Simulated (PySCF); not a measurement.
**C₆H₆BrF: a tour of settings**

Which settings matter for C₆H₆BrF (`FC1=C[C@H](Br)C=CC1`), and how do bad ones show?

The runs use PySCF 2.14.0, with density-fitted response routines of our own; the level of theory stands in each step. All values are computed, except where a source is named. Atoms are numbered from 0 throughout.

### Step 1. Starting geometry

14 atoms, charge 0, multiplicity 1; geometry from: GFN2-xTB.

Bonds of the start (Å): F0–C1 1.35, C1–C2 1.33, C2–C3 1.48, C3–Br4 2.05, C3–C5 1.48, C5–C6 1.33, C6–C7 1.49, C7–C1 1.49, C2–H8 1.08, C3–H9 1.09, C5–H10 1.08, C6–H11 1.08, C7–H12 1.10, C7–H13 1.10.

### Step 2. NMR shieldings: PBE0/pcSseg-1

What the job is given:

```
{"job": {"kind": "nmr", "xc": "PBE0", "basis": "pcSseg-1"}, "charge": 0, "multiplicity": 1}
F     -1.564852    -2.203994     0.378864
C     -0.765861    -1.132409     0.197555
C      0.546946    -1.289214     0.104463
C      1.435478    -0.126020    -0.087406
Br     2.408428     0.237490     1.683386
C      0.729171     1.119661    -0.463300
C     -0.586086     1.255255    -0.373242
C     -1.495688     0.159728     0.076450
H      0.996981    -2.264942     0.205795
H      2.275206    -0.349674    -0.746362
H      1.352293     1.942582    -0.781176
H     -1.060518     2.188315    -0.639080
H     -2.330734     0.042885    -0.623026
H     -1.941442     0.419865     1.044913
```

Level: GIAO PBE0/pcSseg-1 NMR shielding, non-relativistic, gas phase.

Command:

```sh
$ OMP_NUM_THREADS=1 python probes_run.py task.json out
```

One launch serves the whole session: the jobs run in the order shown.

Log:

```text
coarse grid: 58544 points
cycle   1  E = -2905.1756742081  dE = -4.371e-03  |g| = 8.245e-01  |ddm| = 3.652e+00
cycle   2  E = -2905.1559601362  dE =  1.971e-02  |g| = 7.033e-01  |ddm| = 8.992e-01
cycle   3  E = -2905.2259833218  dE = -7.002e-02  |g| = 2.330e-01  |ddm| = 5.933e-01
cycle   4  E = -2905.2354499991  dE = -9.467e-03  |g| = 5.484e-02  |ddm| = 1.768e-01
cycle   5  E = -2905.2360021807  dE = -5.522e-04  |g| = 1.841e-02  |ddm| = 6.288e-02
cycle   6  E = -2905.2360829386  dE = -8.076e-05  |g| = 5.830e-03  |ddm| = 2.181e-02
cycle   7  E = -2905.2360910451  dE = -8.106e-06  |g| = 1.010e-03  |ddm| = 5.904e-03
final grid: 124160 points
cycle   8  E = -2905.2360954814  dE =  1.898e-07  |g| = 1.410e-03  |ddm| = 3.211e-03
cycle   9  E = -2905.2360948255  dE =  6.559e-07  |g| = 2.201e-03  |ddm| = 3.825e-03
cycle  10  E = -2905.2360959928  dE = -1.167e-06  |g| = 2.105e-04  |ddm| = 2.230e-03
cycle  11  E = -2905.2360960035  dE = -1.069e-08  |g| = 5.170e-05  |ddm| = 2.504e-04
cycle  12  E = -2905.2360960041  dE = -5.712e-10  |g| = 1.245e-05  |ddm| = 4.794e-05
converged SCF energy = -2905.2360960041

GIAO shielding tensors (ppm)
atom      isotropic    diamagn.    paramagn.     s11        s22        s33       span
  0 F      263.241     475.425    -212.185    166.120    274.202    349.399    183.279
  1 C       11.845     251.656    -239.811    -84.603     49.940     70.199    154.803
  2 C       74.030     254.717    -180.687    -20.403     87.661    154.831    175.234
  3 C      123.415     244.921    -121.506     78.762    127.873    163.610     84.848
  4 Br    1755.049    3123.317   -1368.268   1069.298   1216.841   2979.009   1909.711
  5 C       51.120     252.237    -201.117    -65.045     57.670    160.736    225.781
  6 C       51.906     254.960    -203.054    -56.781     55.274    157.226    214.007
  7 C      154.534     249.125     -94.590    138.872    159.998    164.733     25.861
  8 H       25.718      29.703      -3.985     22.531     26.053     28.572      6.042
  9 H       26.021      29.122      -3.101     21.143     24.895     32.025     10.882
 10 H       25.301      30.084      -4.783     22.646     25.161     28.095      5.449
 11 H       25.550      29.826      -4.276     23.099     25.930     27.621      4.522
 12 H       28.707      27.892       0.815     24.056     27.226     34.839     10.783
 13 H       28.423      27.617       0.806     25.546     25.945     33.778      8.231
```

Run time: 1.9 min. Hardware: 1 thread of Intel Xeon at 2.50GHz, shared host; peak memory 0.85 GiB.

Shifts follow as δ = σ(reference) − σ, with reference shieldings (ppm) from runs at the same level and on the same kind of geometry: 1H TMS 31.72, 13C TMS 186.9, 19F CFCl3 170.9, 79Br HBr 2622. The references are single molecules in the gas phase.

```
atoms                                 environment  σ (ppm)  δ (ppm)  δ scaled to CDCl3
   C1             fully substituted alkene carbon     11.8    175.1              169.0
   C5                                   alkene CH     51.1    135.8              130.6
   C6                                   alkene CH     51.9    135.0              129.9
   C2                                   alkene CH     74.0    112.9              108.3
   C3                 allylic sp3 CH bonded to Br    123.4     63.5               45.2
   C7                             allylic sp3 CH2    154.5     32.4               29.7
  H10                    hydrogen on an alkene CH    25.30     6.42               6.15
  H11                    hydrogen on an alkene CH    25.55     6.17               5.92
   H8                    hydrogen on an alkene CH    25.72     6.00               5.76
   H9  hydrogen on an allylic sp3 CH bonded to Br    26.02     5.70               5.48
  H13              hydrogen on an allylic sp3 CH2    28.42     3.29               3.21
  H12              hydrogen on an allylic sp3 CH2    28.71     3.01               2.94
   F0                            vinylic fluorine    263.2    -92.3                  –
  Br4                         bromine bonded to C     1755      867                  –
```

The scaled column applies a straight-line fit of computed shieldings to shifts measured in CDCl3, with any fitted terms for Cl, Br or S neighbours, and one for carbons that bear F (root-mean-square error 0.16 ppm for H, 1.9 ppm for C).

Charges from the same density, by scheme (e):

```
atoms  Mulliken    IAO  Hirshfeld  ESP fit
   F0     -0.28  -0.27      -0.08    -0.22
   C1      0.23   0.31       0.10     0.30
   C2     -0.07  -0.22      -0.09    -0.24
   C3     -0.25  -0.11       0.01    -0.26
  Br4     -0.17  -0.14      -0.11    -0.14
   C5      0.00  -0.16      -0.06    -0.13
   C6     -0.17  -0.13      -0.03    -0.17
   C7     -0.14  -0.30      -0.07     0.00
```

Mayer bond orders: F0–C1 0.90, C1–C2 1.82, C2–C3 1.01, C3–Br4 0.94, C3–C5 1.02, C5–C6 1.88, C6–C7 1.04, C7–C1 1.06.

Ring of atoms C1, C2, C3, C5, C6, C7: NICS(0) -0.4, NICS(1) -1.9, NICS(1)zz -0.3 ppm.

The two faces differ (NICS(1)zz -2.9 and 2.3 ppm).

The fields below are evaluated on a grid from the run's orbitals.

Frontier orbitals at PBE0/pcSseg-1, with the share of their density that lies nearest to each atom:

```
orbital  energy (eV)                                   lies on
   HOMO        -7.32  Br4 30 %; C1, C2 about 23 % each; F0 7 %
   LUMO        -1.34                Br4 32 %; C3 20 %; C6 12 %
```

ELF in a plane through or near 10 of the atoms.

Values, 10 rows by 14 columns:
```
0.00 0.00 0.00 0.00 0.00 0.00 0.00 0.00 0.00 0.00 0.00 0.00 0.00 0.00
0.00 0.00 0.00 0.00 0.00 0.01 0.01 0.00 0.02 0.04 0.00 0.00 0.00 0.00
0.00 0.00 0.00 0.00 0.26 0.99 0.91 0.02 0.74 0.81 0.40 0.02 0.00 0.00
0.00 0.00 0.00 0.01 0.04 0.92 0.68 0.54 0.68 0.77 0.71 0.05 0.00 0.00
0.00 0.00 0.03 0.07 0.44 0.89 0.45 0.69 0.35 0.52 0.11 0.06 0.00 0.00
0.00 0.01 0.04 0.12 0.64 0.39 0.47 0.10 0.64 0.15 0.96 0.84 0.03 0.00
0.00 0.00 0.01 0.01 0.08 0.55 0.23 0.42 0.21 0.30 0.15 0.08 0.00 0.00
0.00 0.00 0.00 0.02 0.95 1.00 0.36 0.51 1.00 0.98 0.06 0.00 0.00 0.00
0.00 0.00 0.00 0.00 0.11 0.39 0.01 0.10 0.91 0.76 0.01 0.00 0.00 0.00
0.00 0.00 0.00 0.00 0.00 0.00 0.00 0.00 0.00 0.00 0.00 0.00 0.00 0.00
```
The map spans 10.1 Å across and 9.8 Å up, centred on the molecule. Atoms in the plane (x, y in Å): F0 (1.6, 2.2), C1 (0.8, 1.1), C2 (-0.5, 1.3), C3 (-1.4, 0.1), C5 (-0.7, -1.2), C6 (0.6, -1.3), C7 (1.5, -0.1), H8 (-1.0, 2.3), H10 (-1.4, -2.1), H11 (1.0, -2.3).

On the surface of density 0.002 e/bohr³ the electrostatic potential runs from -0.84 V near Br4 to 1.12 V near H11.

### Step 3. TDDFT and polarisability: PBE0/def2-SVPD

Same as in step 2 but for these lines:

```diff
@@ -1,2 +1,2 @@
-{"job": {"kind": "nmr", "xc": "PBE0", "basis": "pcSseg-1"}, "charge": 0, "multiplicity": 1}
+{"job": {"kind": "uv", "xc": "PBE0", "basis": "def2-SVPD", "nstates": 6, "ntriplets": 2}, "charge": 0, "multiplicity": 1}
 F     -1.564852    -2.203994     0.378864
```

Level: TDDFT PBE0/def2-SVPD, vertical, gas phase, core orbitals frozen in the response.

Log:

```text
coarse grid: 58544 points
cycle   1  E = -2904.9650401778  dE =  7.189e-02  |g| = 4.820e-01  |ddm| = 7.954e+00
cycle   2  E = -2904.9393718456  dE =  2.567e-02  |g| = 6.207e-01  |ddm| = 1.972e+00
cycle   3  E = -2905.0153289915  dE = -7.596e-02  |g| = 8.680e-02  |ddm| = 9.493e-01
cycle   4  E = -2905.0167139085  dE = -1.385e-03  |g| = 3.503e-02  |ddm| = 2.730e-01
cycle   5  E = -2905.0170066958  dE = -2.928e-04  |g| = 1.152e-02  |ddm| = 1.197e-01
cycle   6  E = -2905.0170347257  dE = -2.803e-05  |g| = 5.574e-03  |ddm| = 3.584e-02
cycle   7  E = -2905.0170425194  dE = -7.794e-06  |g| = 5.590e-04  |ddm| = 1.329e-02
final grid: 124160 points
cycle   8  E = -2905.0170389845  dE = -2.740e-08  |g| = 7.022e-04  |ddm| = 1.469e-02
cycle   9  E = -2905.0170388558  dE =  1.288e-07  |g| = 1.013e-03  |ddm| = 4.298e-03
cycle  10  E = -2905.0170391235  dE = -2.677e-07  |g| = 8.898e-05  |ddm| = 2.586e-03
cycle  11  E = -2905.0170391253  dE = -1.886e-09  |g| = 1.690e-05  |ddm| = 2.643e-04
cycle  12  E = -2905.0170391254  dE = -5.639e-11  |g| = 3.930e-06  |ddm| = 4.000e-05
converged SCF energy = -2905.0170391254

Static polarisability (au): isotropic 94.096, principal 72.382 83.381 126.526

Singlet excitations
state   eV       nm        f      main configurations
  1   4.7908    258.8   0.02295   H-1->L 0.47, H->L 0.46
  2   4.9246    251.8   0.02770   H-2->L 0.56, H-1->L 0.27, H->L 0.14
  3   5.3243    232.9   0.18074   H-2->L 0.38, H->L 0.32, H-1->L 0.16
  4   5.7655    215.0   0.02453   H-3->L 0.87
  5   6.2220    199.3   0.01361   H->L+1 0.78, H-1->L+1 0.14
  6   6.6061    187.7   0.11896   H-1->L+1 0.51, H-2->L+1 0.17, H->L+2 0.14

Triplet excitations (Tamm-Dancoff, eV): 3.7996 3.9308
```

It took 2.3 min on 1 thread of Intel Xeon at 2.50GHz, shared host; peak memory 0.9 GiB.

Frontier orbitals and where they lie:

```
orbital     eV                       atoms
 HOMO−3  -8.46  Br4 36 %, C5 15 %, C6 12 %
 HOMO−2  -7.92           Br4 77 %, C3 10 %
 HOMO−1  -7.59  Br4 49 %, C5 19 %, C6 19 %
   HOMO  -7.38  Br4 28 %, C2 25 %, C1 21 %
   LUMO  -1.45  Br4 36 %, C3 21 %, C6 10 %
 LUMO+1  -0.16   C6 18 %, C1 18 %, C5 17 %
 LUMO+2   0.51   Br4 16 %, C6 12 %, C5 9 %
```

With each of the 6 states as a Gaussian band of 0.4 eV half-width at 1/e, the curve within the window shown has maxima at 234 nm (ε 8,200), 189 nm (ε 5,100) L/(mol cm). Beyond the last state computed it falls off for lack of states. The curve at chosen wavelengths:

```
 nm  ε (L/mol/cm)
180          2774
185          4569
189          5058
194          4282
199          2955
203          2216
208          2052
212          2545
217          3834
222          5572
226          6909
231          7999
236          8137
240          7617
245          6491
250          5210
254          4251
259          3220
264          2382
268          1834
273          1283
277           936
282           608
287           377
291           250
296           144
```

Leading natural transition orbitals of singlet state 3: the hole lies on Br4 28 %; C2 19 %; C1 13 %; the particle on Br4 36 %; C3 22 %; C6 11 %.

Leading natural transition orbitals of singlet state 1: the hole lies on Br4 64 %; C1, C2 about 11 % each; the particle on Br4 37 %; C3 23 %; C6 11 %.

Further results of this job:

```
           property  computed
  dipole moment (D)      2.67
polarisability (Å³)     13.94
 HOMO–LUMO gap (eV)      5.93
      −ε(HOMO) (eV)      7.38
```

### Step 4. J couplings: BHandHLYP/6-31G-J

Same as in step 3 but for these lines:

```diff
@@ -1,2 +1,2 @@
-{"job": {"kind": "uv", "xc": "PBE0", "basis": "def2-SVPD", "nstates": 6, "ntriplets": 2}, "charge": 0, "multiplicity": 1}
+{"job": {"kind": "j", "xc": "BHandHLYP", "basis": "6-31G-J", "scf": {"diis": false, "max_cycle": 68}}, "charge": 0, "multiplicity": 1}
 F     -1.564852    -2.203994     0.378864
```

Level: BHandHLYP/6-31G-J.

Log:

```text
KeyError: 'Element f (Z=9) not found in basis 6-31G-J version 0'
```

Run time: 0.02 s. Hardware: 1 thread of Intel Xeon at 2.50GHz, shared host.

**What went wrong.** The basis 6-31G-J has no functions for an element of the molecule, so the input was refused before any integral. The remedy is to choose a basis that covers all elements.

### Step 5. NMR shieldings: revPBE/pcSseg-1

Same as in step 4 but for these lines:

```diff
@@ -1,2 +1,2 @@
-{"job": {"kind": "j", "xc": "BHandHLYP", "basis": "6-31G-J", "scf": {"diis": false, "max_cycle": 68}}, "charge": 0, "multiplicity": 1}
+{"job": {"kind": "nmr", "xc": "revPBE", "basis": "pcSseg-1", "pop": false, "scf": {"max_cycle": 3}}, "charge": 0, "multiplicity": 1}
 F     -1.564852    -2.203994     0.378864
```

Level: GIAO revPBE/pcSseg-1 NMR shielding, non-relativistic, gas phase.

Log:

```text
final grid: 124160 points
cycle   1  E = -2905.5134992556  dE = -2.386e-01  |g| = 9.819e-01  |ddm| = 3.739e+00
cycle   2  E = -2905.4115266673  dE =  1.020e-01  |g| = 1.016e+00  |ddm| = 1.236e+00
cycle   3  E = -2905.5565868872  dE = -1.451e-01  |g| = 4.113e-01  |ddm| = 1.057e+00
SCF not converged, last energy = -2905.5565868872
```

Wall time 28 s (1 thread of Intel Xeon at 2.50GHz, shared host); peak memory 0.66 GiB.

Diagnosis: The cap of 3 cycles ended the SCF at a gradient of 4.1e-01. The remedy is to raise the cap. Numbers printed on the way are no properties of the molecule.

### Step 6. Shielding tensors: WP04/cc-pVDZ in acetone

Same as in step 5 but for these lines:

```diff
@@ -1,2 +1,2 @@
-{"job": {"kind": "nmr", "xc": "revPBE", "basis": "pcSseg-1", "pop": false, "scf": {"max_cycle": 3}}, "charge": 0, "multiplicity": 1}
+{"job": {"kind": "nmr", "xc": "WP04", "basis": "cc-pVDZ", "solvent": "acetone", "pop": false}, "charge": 0, "multiplicity": 1}
 F     -1.564852    -2.203994     0.378864
```

Method: GIAO WP04/cc-pVDZ NMR shielding, non-relativistic, IEF-PCM acetone.

Log:

```text
coarse grid: 58544 points
cycle   1  E = -2926.2501568840  dE =  3.705e-02  |g| = 7.791e-01  |ddm| = 8.191e+00
cycle   2  E = -2926.1643881205  dE =  8.577e-02  |g| = 1.071e+00  |ddm| = 3.147e+00
cycle   3  E = -2926.3661369803  dE = -2.017e-01  |g| = 1.530e-01  |ddm| = 1.605e+00
cycle   4  E = -2926.3714709349  dE = -5.334e-03  |g| = 3.590e-02  |ddm| = 3.275e-01
cycle   5  E = -2926.3717352928  dE = -2.644e-04  |g| = 1.688e-02  |ddm| = 8.288e-02
cycle   6  E = -2926.3718026919  dE = -6.740e-05  |g| = 6.243e-03  |ddm| = 3.837e-02
cycle   7  E = -2926.3718125160  dE = -9.824e-06  |g| = 1.237e-03  |ddm| = 1.121e-02
final grid: 124160 points
cycle   8  E = -2926.3718092080  dE =  4.371e-07  |g| = 1.846e-03  |ddm| = 7.600e-03
cycle   9  E = -2926.3718073107  dE =  1.897e-06  |g| = 3.249e-03  |ddm| = 9.221e-03
cycle  10  E = -2926.3718100937  dE = -2.783e-06  |g| = 3.723e-04  |ddm| = 5.514e-03
cycle  11  E = -2926.3718101334  dE = -3.967e-08  |g| = 6.103e-05  |ddm| = 8.501e-04
cycle  12  E = -2926.3718101343  dE = -9.027e-10  |g| = 1.113e-05  |ddm| = 1.080e-04
converged SCF energy = -2926.3718101343

GIAO shielding tensors (ppm)
atom      isotropic    diamagn.    paramagn.     s11        s22        s33       span
  0 F      287.645     475.138    -187.493    197.819    300.992    364.122    166.303
  1 C       22.782     255.921    -233.139    -61.340     53.388     76.298    137.638
  2 C       82.759     258.113    -175.354     -0.953     88.528    160.701    161.654
  3 C      116.962     251.720    -134.758     68.539    119.219    163.128     94.590
  4 Br    1906.859    3124.732   -1217.873   1304.538   1402.421   3013.619   1709.081
  5 C       64.856     254.560    -189.703    -37.394     67.546    164.416    201.810
  6 C       60.219     256.040    -195.821    -36.916     57.471    160.103    197.019
  7 C      157.523     256.079     -98.556    145.169    157.972    169.426     24.257
  8 H       26.366      30.662      -4.296     23.417     26.356     29.326      5.910
  9 H       26.206      29.367      -3.161     22.225     24.826     31.567      9.342
 10 H       25.950      30.631      -4.681     23.388     25.493     28.970      5.583
 11 H       25.912      30.237      -4.325     23.886     25.837     28.013      4.127
 12 H       28.937      28.338       0.599     24.594     27.732     34.486      9.892
 13 H       28.721      29.154      -0.432     26.096     26.572     33.497      7.401
```

Run time: 61 s. Hardware: 1 thread of Intel Xeon at 2.50GHz, shared host; peak memory 0.96 GiB.

This run: σ C1 22.8, C6 60.2, C5 64.9, C2 82.8, H11 25.91, H10 25.95 ppm.

### Step 7. Comparing the runs: NMR shifts

Isotropic shieldings (ppm) of some atoms, chosen among heavy atoms and hydrogens apart, with basis size and wall time:

```
                    run    C1    C5    C2    H10     H8     F0   Br4  functions     time
          PBE0/pcSseg-1  11.8  51.1  74.0  25.30  25.72  263.2  1755        190  1.9 min
WP04/cc-pVDZ in acetone  22.8  64.9  82.8  25.95  26.37  287.6  1907        155     61 s
```

### Step 8. Results

| quantity | value |
| --- | --- |
| 13C shifts against TMS (PBE0/pcSseg-1) | 175.1, 135.8, 135.0, 112.9, 63.5, 32.4 ppm |
| 1H shifts against TMS (PBE0/pcSseg-1) | 6.42, 6.17, 6.00, 5.70, 3.29, 3.01 ppm |
| 19F shifts against CFCl3 (PBE0/pcSseg-1) | -92.3 ppm |
| 79Br shifts against HBr (PBE0/pcSseg-1) | 867 ppm |
| surface potential, least and greatest | -0.84 V and 1.12 V |
| lowest singlet (PBE0/def2-SVPD) | 4.79 eV (259 nm), f = 0.023 |
| brightest single state of those computed | state 3, 5.32 eV, f = 0.181 |
| lowest triplet | 3.80 eV |
| range of the shielding of Br4 | 1755 to 1907 ppm |
| property runs in this session | 5, of which 2 failed and 0 gave unsound results |

**Reading.** Single values in the summary come from the first run of each kind that ended normally (PBE0/pcSseg-1; PBE0/def2-SVPD), which need not be the best level. C3 stands next to heavy halogen, whose spin-orbit shielding this run leaves out, so the computed shift lies too far downfield, most of all for carbon beside Br or I. At PBE0/pcSseg-1: The widest tensor belongs to Br4: span 1910 ppm, with a paramagnetic part of -1368 ppm. By nearest atom (PBE0/pcSseg-1), the HOMO sits on Br4 30 %; C1, C2 about 23 % each and the LUMO on Br4 32 %; C3 20 %. The lowest singlet, at 4.79 eV, is HOMO−1→LUMO 0.47, HOMO→LUMO 0.46 and is weak; of the 6 states computed, the strongest absorption comes from state 3 at 5.32 eV. The lowest triplet lies 0.99 eV below the lowest singlet (triplets in Tamm-Dancoff, singlets in full TDDFT). In ppm, Br4 moves most: its shielding spreads over 152 ppm, from 1755 (PBE0/pcSseg-1) to 1907 (WP04/cc-pVDZ in acetone). Spin-orbit coupling is left out, which matters for shieldings and couplings at and beside the heavy atoms.
